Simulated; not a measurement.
# Nb3O: lattice vibrations and screening, part 3 of 4

The task, for Nb3O: relax the cell, compute its response, relax to small forces and stress and get the zone-centre modes.

DFT PBE, scalar-relativistic, plane waves, PAW. The steps go on from the part before. The cell was made up by rule, so the compound may not exist in this form.

## (5) A stricter relaxation, with the smearing for a metal

The response runs start from a cell at rest, found with their own mesh and filling of the bands.

input.yaml reads:

```yaml
crystal:
  lattice:
    - [4.9768006272, 0.0, 0.0]
    - [0.0, 4.9768006272, 0.0]
    - [0.0, 0.0, 4.9768006272]
  atoms:
    - { symbol: Nb, position: [0.25, 0.0, 0.5] }
    - { symbol: Nb, position: [0.5, 0.75, 0.0] }
    - { symbol: Nb, position: [0.75, 0.0, 0.5] }
    - { symbol: Nb, position: [0.5, 0.25, 0.0] }
    - { symbol: Nb, position: [0.0, 0.5, 0.75] }
    - { symbol: Nb, position: [0.0, 0.5, 0.25] }
    - { symbol: O, position: [0.0, 0.0, 0.0] }
    - { symbol: O, position: [0.5, 0.5, 0.5] }
basis:
  ecutwfc: 420
kpoints:
  mp_grid: { grid: [8, 8, 8] }
hamiltonian:
  xc: pbe
scf:
  occupations: { method: fermi_dirac, width: 0.15 }
output:
  forces: true
  stress: true
  eigenvalues: true
relax:
  adjacent_minimum: "off"
  f_tol: 0.001
  max_steps: 60
  cell: { stress_tol: 0.01 }
```

The run is started by

```sh
$ dft run input.yaml --threads 2 --pin off --max-ram 6144MiB --backend cpu --events-out ev --progress --plain --runs-dir out
```

The program printed:

```text
Warning: RAYON_NUM_THREADS=2 ignored (pool sized by the plan → 2); use --threads N
band count auto-derived: 55 (N_el = 90.0; filled up to band 45; 54 by the electrons, moments and atoms)
Engine: dft, aarch64-unknown-linux-gnu
Pseudopotentials: kind: paw
Pseudopotential: Nb, paw, valence charge 13, recommended cutoff 420 eV (normal), Nb.paw
Pseudopotential: O, paw, valence charge 6, recommended cutoff 420 eV (normal), O.paw
Functional definition: PBE
  parameter kappa = 0.804
  parameter beta = 0.06672455060314922
  exchange = pbe_x(kappa = kappa, mu = beta*pi^2/3)
  correlation = pbe_c(beta = beta)
Crystal: 8 atoms, lattice volume = 123.268 Å³
Basis set: ecut = 420 eV, 2469 PW (Γ), exchange–correlation on 72×72×72 points (8 copies of the dense FFT grid, shifted against one another)
Bands: 55, of which v1, the nominal top of the filled ones, is band 45 counted from 1 (44 counted from 0)
Symmetry: 48 space group operations
Space group: Pm-3n (ITA 223), of the structure as read, at distance tolerance 5.0e-5 Å
k-points: 35 of 512
Non-local potential: Nb, projectors of the file, l = 0: 3, l = 1: 2, l = 2: 2, l = 3: 1
Non-local potential: O, projectors of the file, l = 0: 2, l = 1: 2, l = 2: 1
PAW form: soft (Blöchl's): semilocal exchange-correlation on the pseudo side does not see the compensation charge
PAW one-centre angular grid: Nb, 590 points (default); XC on 64 Gauss nodes
PAW one-centre angular grid: O, 110 points (default); XC on 64 Gauss nodes
Initial density: superposition of atomic densities (neutral atoms: chi_scale 0, normalization atom), corrected by the library's trained network
Initial wavefunctions: pseudopotential atomic-orbital guess
Functional: x = pbe(κ = 0.804, μ = 0.2195149727645171), c = pbe(β = 0.06672455060314922)
SCF iter   1: F=—  HF=-28442.365338 eV  |F-HF|=—  |Δ(HF+E_count)|=         —  Δρ=1.11e-2  dr2=1.13e-1  ethr=1.77e-3  ⟨swp⟩=4.4  Hψ=7189  notcnv=0
preconditioner: auto → Kerker (q_TF=auto, 2.589 Å⁻¹)  [metal: Δε(μ)=0.042 eV  Ē_g=5.731 eV  σ=0.150 eV  W_gap=0.07  n_scr=32 (ndim 8)  ℏωp=21.7 eV  f_vac=0.000  D(μ)=4.65/eV (n_scr^D=32)]
SCF iter   2: F=—  HF=-28442.345988 eV  |F-HF|=—  |Δ(HF+E_count)|=   1.93e-2  Δρ=5.60e-3  dr2=2.94e-2  ethr=1.26e-4  ⟨swp⟩=1.0  Hψ=2240  notcnv=0
SCF iter   3: F=—  HF=-28442.338832 eV  |F-HF|=—  |Δ(HF+E_count)|=   7.16e-3  Δρ=9.59e-4  dr2=1.16e-3  ethr=3.27e-5  ⟨swp⟩=2.2  Hψ=2548  notcnv=0
SCF iter   4: F=—  HF=-28442.338580 eV  |F-HF|=—  |Δ(HF+E_count)|=   2.52e-4  Δρ=1.96e-4  dr2=3.46e-5  ethr=1.29e-6  ⟨swp⟩=2.5  Hψ=3012  notcnv=0
SCF iter   5: F=—  HF=-28442.338478 eV  |F-HF|=—  |Δ(HF+E_count)|=   1.02e-4  Δρ=2.34e-5  dr2=4.55e-7  ethr=3.85e-8  ⟨swp⟩=1.8  Hψ=2404  notcnv=0
SCF iter   6: F=-28442.338479 eV  HF=-28442.338479 eV  |F-HF|=1.46e-8  |Δ(HF+E_count)|=   1.26e-7  Δρ=4.81e-6  dr2=3.45e-8  ethr=1.11e-10  ⟨swp⟩=6.2  Hψ=6951  notcnv=0
SCF 1 converged in 6 iterations: F = -28442.338479 eV  dr2 = 3.45e-8
relax step   1: F+E_penalty+E_count = -28442.33847855 eV  Δ(F+E_penalty+E_count) = +0.000e0 eV  max|allowed force component| = 3.162e-17 eV/Å  Δτ_max = 0.0000 Å  P = +0.369 GPa  Ω = 123.268 Å³  (6 SCF iters, dr2 threshold 1.00e-7 eV, accepted)
Crystal: 8 atoms, lattice volume = 123.959 Å³
Initial density: handed on by an earlier stage of this run
Initial wavefunctions: those handed on with the density
iter 1 solved again at ethr=3.00e-6 eV; its pass at ethr=3.10e-3 eV (dr2=2.70e-3 eV) is discarded
SCF iter   1: F=—  HF=-28442.337739 eV  |F-HF|=—  |Δ(HF+E_count)|=         —  Δρ=1.15e-3  dr2=2.72e-3  ethr=3.00e-6  ⟨swp⟩=1.9  Hψ=8332  notcnv=0
preconditioner: auto → Kerker (q_TF=auto, 2.587 Å⁻¹)  [metal: Δε(μ)=0.025 eV  Ē_g=5.730 eV  σ=0.150 eV  W_gap=0.04  n_scr=32 (ndim 8)  ℏωp=21.6 eV  f_vac=0.000  D(μ)=4.73/eV (n_scr^D=32)]
SCF iter   2: F=—  HF=-28442.337440 eV  |F-HF|=—  |Δ(HF+E_count)|=   3.00e-4  Δρ=5.20e-4  dr2=7.41e-4  ethr=3.00e-6  ⟨swp⟩=1.1  Hψ=1928  notcnv=0
SCF iter   3: F=—  HF=-28442.337300 eV  |F-HF|=—  |Δ(HF+E_count)|=   1.39e-4  Δρ=1.14e-4  dr2=3.36e-5  ethr=8.24e-7  ⟨swp⟩=1.8  Hψ=2222  notcnv=0
SCF iter   4: F=—  HF=-28442.337186 eV  |F-HF|=—  |Δ(HF+E_count)|=   1.14e-4  Δρ=2.46e-5  dr2=5.82e-7  ethr=3.73e-8  ⟨swp⟩=2.0  Hψ=2673  notcnv=0
iter 5 did not close the SCF: its close was put off for the readings that it lacked (scf_convergence_deferred on its scf_iter line)
SCF iter   5: F=-28442.337186 eV  HF=-28442.337186 eV  |F-HF|=2.30e-9  |Δ(HF+E_count)|=   7.81e-8  Δρ=3.83e-6  dr2=1.31e-8  ethr=6.47e-10  ⟨swp⟩=2.3  Hψ=3037  notcnv=0
SCF iter   6: F=-28442.337186 eV  HF=-28442.337186 eV  |F-HF|=8.37e-11  |Δ(HF+E_count)|=   3.45e-9  Δρ=4.94e-7  dr2=1.48e-10  ethr=1.45e-11  ⟨swp⟩=1.3  Hψ=5577  notcnv=0
SCF 2 converged in 6 iterations: F = -28442.337186 eV  dr2 = 1.48e-10
relax step   2: F+E_penalty+E_count = -28442.33718576 eV  Δ(F+E_penalty+E_count) = +1.293e-3 eV  max|allowed force component| = 4.048e-17 eV/Å  Δτ_max = 0.0000 Å  P = -0.510 GPa  Ω = 123.959 Å³  energy of the carried Pulay correction = -9.800e-4 eV  (6 SCF iters, dr2 threshold 3.40e-7 eV, rejected (line search))
Crystal: 8 atoms, lattice volume = 123.557 Å³
iter 1 solved again at ethr=1.01e-6 eV; its pass at ethr=3.10e-3 eV (dr2=9.09e-4 eV) is discarded
SCF iter   1: F=—  HF=-28442.338653 eV  |F-HF|=—  |Δ(HF+E_count)|=         —  Δρ=6.67e-4  dr2=9.08e-4  ethr=1.01e-6  ⟨swp⟩=1.9  Hψ=8335  notcnv=0
preconditioner: auto → Kerker (q_TF=auto, 2.588 Å⁻¹)  [metal: Δε(μ)=0.026 eV  Ē_g=5.736 eV  σ=0.150 eV  W_gap=0.04  n_scr=32 (ndim 8)  ℏωp=21.6 eV  f_vac=0.000  D(μ)=4.68/eV (n_scr^D=32)]
SCF iter   2: F=—  HF=-28442.338553 eV  |F-HF|=—  |Δ(HF+E_count)|=   9.98e-5  Δρ=3.01e-4  dr2=2.47e-4  ethr=1.01e-6  ⟨swp⟩=1.1  Hψ=1929  notcnv=0
SCF iter   3: F=—  HF=-28442.338508 eV  |F-HF|=—  |Δ(HF+E_count)|=   4.58e-5  Δρ=6.55e-5  dr2=1.12e-5  ethr=2.75e-7  ⟨swp⟩=1.8  Hψ=2222  notcnv=0
SCF iter   4: F=—  HF=-28442.338399 eV  |F-HF|=—  |Δ(HF+E_count)|=   1.08e-4  Δρ=1.42e-5  dr2=1.93e-7  ethr=1.24e-8  ⟨swp⟩=2.0  Hψ=2635  notcnv=0
SCF iter   5: F=—  HF=-28442.338398 eV  |F-HF|=—  |Δ(HF+E_count)|=   1.25e-6  Δρ=2.43e-6  dr2=5.44e-9  ethr=2.14e-10  ⟨swp⟩=2.1  Hψ=2911  notcnv=0
SCF iter   6: F=—  HF=-28442.338398 eV  |F-HF|=—  |Δ(HF+E_count)|=   1.23e-9  Δρ=3.08e-7  dr2=5.37e-11  ethr=6.04e-12  ⟨swp⟩=2.5  Hψ=3391  notcnv=0
SCF iter   7: F=—  HF=-28442.338398 eV  |F-HF|=—  |Δ(HF+E_count)|=  4.00e-11  Δρ=7.75e-8  dr2=7.05e-12  ethr=1.00e-12  ⟨swp⟩=5.0  Hψ=7805  notcnv=0
SCF iter   8: F=-28442.338398 eV  HF=-28442.338398 eV  |F-HF|=3.64e-12  |Δ(HF+E_count)|=  7.28e-12  Δρ=1.11e-8  dr2=1.16e-13  ethr=1.00e-12  ⟨swp⟩=4.7  Hψ=6186  notcnv=0
SCF 3 converged in 8 iterations: F = -28442.338398 eV  dr2 = 1.16e-13
relax step   3: F+E_penalty+E_count = -28442.33839808 eV  Δ(F+E_penalty+E_count) = +8.046e-5 eV  max|allowed force component| = 9.297e-17 eV/Å  Δτ_max = 0.0000 Å  P = -0.002 GPa  Ω = 123.557 Å³  energy of the carried Pulay correction = -4.107e-4 eV  (8 SCF iters, accepted)
Initial wavefunctions: pseudopotential atomic-orbital guess (no wavefunctions were taken with the density)
iter 1 solved again at ethr=7.16e-9 eV; its pass at ethr=3.10e-3 eV (dr2=6.45e-6 eV) is discarded
SCF iter   1: F=—  HF=-28442.338952 eV  |F-HF|=—  |Δ(HF+E_count)|=         —  Δρ=2.61e-5  dr2=5.64e-8  ethr=7.16e-9  ⟨swp⟩=4.5  Hψ=13386  notcnv=0
preconditioner: auto → Kerker (q_TF=auto, 2.588 Å⁻¹)  [metal: Δε(μ)=0.026 eV  Ē_g=5.739 eV  σ=0.150 eV  W_gap=0.04  n_scr=32 (ndim 8)  ℏωp=21.6 eV  f_vac=0.000  D(μ)=4.69/eV (n_scr^D=32)]
SCF iter   2: F=—  HF=-28442.338849 eV  |F-HF|=—  |Δ(HF+E_count)|=   1.03e-4  Δρ=1.31e-5  dr2=9.64e-9  ethr=6.26e-11  ⟨swp⟩=2.0  Hψ=2690  notcnv=0
SCF iter   3: F=—  HF=-28442.338850 eV  |F-HF|=—  |Δ(HF+E_count)|=   5.07e-7  Δρ=1.85e-6  dr2=3.33e-10  ethr=1.07e-11  ⟨swp⟩=2.0  Hψ=2493  notcnv=0
iter 4 did not close the SCF: its close was put off for the readings that it lacked (scf_convergence_deferred on its scf_iter line)
SCF iter   4: F=-28442.338850 eV  HF=-28442.338850 eV  |F-HF|=2.18e-11  |Δ(HF+E_count)|=   9.08e-9  Δρ=9.21e-8  dr2=3.04e-12  ethr=1.00e-12  ⟨swp⟩=2.0  Hψ=2226  notcnv=0
iter 5 did not close the SCF: its close was put off for the readings that it lacked (scf_convergence_deferred on its scf_iter line)
SCF iter   5: F=-28442.338850 eV  HF=-28442.338850 eV  |F-HF|=1.46e-11  |Δ(HF+E_count)|=  3.27e-11  Δρ=1.67e-8  dr2=2.11e-13  ethr=1.00e-12  ⟨swp⟩=1.0  Hψ=1925  notcnv=0
iter 6 did not close the SCF: its close was put off for the readings that it lacked (scf_convergence_deferred on its scf_iter line)
SCF iter   6: F=-28442.338850 eV  HF=-28442.338850 eV  |F-HF|=1.09e-11  |Δ(HF+E_count)|=  3.64e-12  Δρ=3.44e-9  dr2=1.01e-14  ethr=1.00e-12  ⟨swp⟩=1.0  Hψ=1925  notcnv=0
iter 7 did not close the SCF: its close was put off for the readings that it lacked (scf_convergence_deferred on its scf_iter line)
SCF iter   7: F=-28442.338850 eV  HF=-28442.338850 eV  |F-HF|=7.28e-12  |Δ(HF+E_count)|=  7.28e-12  Δρ=1.04e-9  dr2=9.48e-16  ethr=1.00e-12  ⟨swp⟩=1.0  Hψ=1925  notcnv=0
SCF iter   8: F=-28442.338850 eV  HF=-28442.338850 eV  |F-HF|=3.64e-12  |Δ(HF+E_count)|=  3.64e-12  Δρ=1.56e-10  dr2=3.21e-17  ethr=1.00e-12  ⟨swp⟩=2.1  Hψ=4689  notcnv=0
SCF 4 converged in 8 iterations: F = -28442.338850 eV  dr2 = 3.21e-17
relax step   4: F+E_penalty+E_count = -28442.33884990 eV  Δ(F+E_penalty+E_count) = -4.518e-4 eV  max|allowed force component| = 1.429e-16 eV/Å  Δτ_max = 0.0000 Å  P = +0.003 GPa  Ω = 123.557 Å³  stress off target by 3.27e-3 GPa  SCF on the basis re-selected at this cell (its energy is not comparable with the rows above)  (8 SCF iters)
basis re-selected at this cell: Δ(F+E_penalty+E_count) = -4.518e-4 eV, ΔP = +0.005 GPa vs the last step (what re-selecting the basis moved, of the pressure what is left beyond the Pulay correction that the steps carried, after the strain that the cell walked since its last selection, with what the two solves' SCF thresholds leave and, on support functions, any second-order correction that the steps lacked; it is no measure of the basis error at this ecutwfc). This SCF's stress stands 3.27e-3 GPa from its target on what of the cell is left free (relax.cell.stress_tol is 1.00e-2 GPa) and its largest allowed force component is 1.43e-16 eV/Å (relax.f_tol is 1.00e-3 eV/Å): within both
SCF converged after 8 iterations
Free energy (F): -28442.338850 eV
Harris-Foulkes:  -28442.338850 eV  (|F-HF|=3.64e-12)
Internal energy: -28441.971106 eV  (E = F + TS)
E sigma→0 (E₀):  -28442.154978 eV
Entropy (-TS):   -0.367744 eV (-45.968 meV/atom)
Fermi energy:    16.982876 eV
--- Per-component energies (eV) ---
  E_band       = -418.980780
  E_kinetic    = 2718.337194
  E_local      = -4783.146929  (includes V_loc(G=0)·N_el)
  E_nonlocal   = 824.808010
  E_hartree    = 1501.538919
  E_xc         = -1199.678375
  E_vxc        = -1464.702461  (∫ρ·V_xc dr)
  E_paw        = -18756.487500  (= ΣΔE_a)
  E_vpaw       = -717.358921  (= ΣTr[D̂ρ^β])
  E_aug_tail   = 0.004488  (compensation charges beyond the density's cutoff)
  E_ewald      = -8747.346914
  E_smearing   = -0.367744  (= −TS)
  E_closure    = 0.000000  (closes the sum)
  Σ components = -28442.338850   (vs F -28442.338850, Δ=0.00e0)
--- Forces (eV/Å), atoms counted from 1 ---
  atom   1  Nb     0.00000000     0.00000000     0.00000000
  atom   2  Nb    -0.00000000    -0.00000000    -0.00000000
  atom   3  Nb    -0.00000000    -0.00000000    -0.00000000
  atom   4  Nb     0.00000000     0.00000000     0.00000000
  atom   5  Nb     0.00000000    -0.00000000     0.00000000
  atom   6  Nb    -0.00000000     0.00000000    -0.00000000
  atom   7  O      0.00000000     0.00000000     0.00000000
  atom   8  O      0.00000000    -0.00000000    -0.00000000
  max |Σ_I F_I| component: 3.61e-17 eV/Å
--- Stress (GPa, compression-positive) ---
        0.003273      -0.000000       0.000000
       -0.000000       0.003273       0.000000
        0.000000       0.000000       0.003273
  P = ⅓ Tr σ = 0.0033 GPa (0.033 kbar)
--- Band table (eV; the first three rows and the last of 35) ---
  k-point 0: bands = ["-38.0228", "-37.8726", "-37.8726", "-37.4748", "-37.4748", "-37.4748", "-15.3843", "-15.3843", "-15.1271", "-14.3071", "-14.3071", "-14.3071", "-13.7026", "-13.7026", "-13.7026", "-13.6518", "-13.6518", "-13.6518", "-13.5083", "-13.5083", "-13.5083", "-12.5726", "-12.5726", "-12.5726", "-1.5467", "-1.4585", "11.7379", "11.7379", "11.7379", "11.8219", "11.8219", "11.8219", "12.7630", "13.6167", "13.6167", "13.9988", "13.9988", "13.9988", "14.2752", "15.1270", "16.2146", "16.2146", "16.2146", "16.6747", "16.6747", "17.0444", "17.6433", "17.6433", "17.6433", "19.4018", "19.4018", "19.4018", "19.8716", "19.8716", "19.8716"]
  k-point 1: bands = ["-38.0139", "-37.8770", "-37.8615", "-37.4921", "-37.4748", "-37.4748", "-15.3808", "-15.3353", "-15.0951", "-14.3044", "-14.3044", "-14.2777", "-13.7384", "-13.7384", "-13.6953", "-13.6751", "-13.6101", "-13.6101", "-13.5172", "-13.5172", "-13.5158", "-12.6903", "-12.5730", "-12.5730", "-1.5370", "-1.4575", "11.5740", "11.7611", "11.7611", "11.7912", "11.8553", "11.8553", "13.1218", "13.4705", "13.8266", "14.0005", "14.0360", "14.0360", "14.3923", "15.1840", "16.0999", "16.0999", "16.2016", "16.5727", "16.6288", "17.1805", "17.5416", "17.7052", "17.7052", "19.3096", "19.4288", "19.4288", "19.7967", "19.7967", "19.8186"]
  k-point 2: bands = ["-37.9911", "-37.8897", "-37.8268", "-37.5409", "-37.4748", "-37.4748", "-15.3702", "-15.2910", "-14.9011", "-14.2983", "-14.2983", "-14.1976", "-13.7752", "-13.7752", "-13.7416", "-13.6746", "-13.5614", "-13.5614", "-13.5372", "-13.5356", "-13.5356", "-13.0172", "-12.5737", "-12.5737", "-1.5130", "-1.4558", "11.2790", "11.8033", "11.8033", "11.8248", "11.9531", "11.9531", "13.2827", "13.7288", "14.0472", "14.1278", "14.1413", "14.1413", "14.9918", "15.3443", "15.8437", "15.8437", "16.1305", "16.1488", "16.4134", "17.4600", "17.5290", "17.8227", "17.8227", "19.1151", "19.3283", "19.3283", "19.6783", "19.6783", "19.7126"]
  k-point 34: bands = ["-37.7044", "-37.7044", "-37.7044", "-37.7044", "-37.7044", "-37.7044", "-14.1900", "-14.1900", "-14.1321", "-14.1321", "-14.1321", "-14.1321", "-14.1321", "-14.1321", "-13.6873", "-13.6873", "-13.6873", "-13.6873", "-13.6873", "-13.6873", "-13.5979", "-13.5979", "-13.5979", "-13.5979", "-1.4003", "-1.4003", "11.9231", "11.9231", "11.9231", "11.9231", "11.9231", "11.9231", "14.8807", "14.8807", "14.8807", "14.8807", "14.8807", "14.8807", "16.4153", "16.4153", "16.4153", "16.4153", "16.4153", "16.4153", "16.9074", "16.9074", "16.9074", "16.9074", "17.5944", "17.5944", "18.5609", "18.5609", "18.5609", "18.5609", "18.5609"]
--- Relaxed structure (3 steps of the walk, 2 accepted, 1 SCFs on fresh bases) ---
  F+E_penalty+E_count = -28442.33884990 eV   max|allowed force component| = 1.429e-16 eV/Å   (the final SCF, on the basis selected at the relaxed cell)
  cell:  # Å, volume = 123.5571 Å³
    - [4.980687154233386, -5.135813185032629e-34, 1.2839532962581572e-34]
    - [-5.135813185032629e-34, 4.980687154233386, 0.0]
    - [1.2839532962581572e-34, 0.0, 4.980687154233386]
  atoms:
    - { symbol: Nb, position: [0.25, 3.895009456881959e-35, 0.5] }
    - { symbol: Nb, position: [0.5, 0.7499999999999999, 5.0388220658240005e-37] }
    - { symbol: Nb, position: [0.7499999999999999, 2.519411032912027e-37, 0.5] }
    - { symbol: Nb, position: [0.5, 0.25, 1.3100937371142417e-36] }
    - { symbol: Nb, position: [3.79171360453257e-36, 0.5, 0.7499999999999999] }
    - { symbol: Nb, position: [3.79171360453257e-36, 0.5, 0.25] }
    - { symbol: O, position: [2.6453815845576093e-37, -6.197751140963531e-36, 5.038822065824009e-37] }
    - { symbol: O, position: [0.5, 0.5, 0.5] }
```

It took 26 s on 2 threads of Arm Neoverse V2, shared host; peak memory 0.51 GiB.

Relaxation path:

```csv
step,E - E(step 1) (eV/cell),largest force component (eV/Å),pressure (GPa),volume (Å³)
1,0.0000,0.0000,0.37,123.27
2,0.0013,0.0000,-0.51,123.96
3,0.0001,0.0000,0.00,123.56
4,-0.0004,0.0000,0.00,123.56
```

Step 1 is the start. Step 4 repeats the geometry before it on a plane-wave basis chosen anew for that cell, so its energy need not be comparable with the rows above. Step 2 was tried and not accepted.

|  | before | after | change |
| --- | --- | --- | --- |
| a (Å) | 4.977 | 4.981 | +0.1 % |
| b (Å) | 4.977 | 4.981 | +0.1 % |
| c (Å) | 4.977 | 4.981 | +0.1 % |
| volume (Å³/atom) | 15.41 | 15.44 | +0.2 % |
| shortest distance (Å) | 2.488 | 2.490 | +0.1 % |
| space group (0.01 Å) | Pm-3n | Pm-3n | same |

The run keeps the 48 symmetry operations of the start, so it could not have lowered the symmetry.

(Continued in part 4 of 4.)
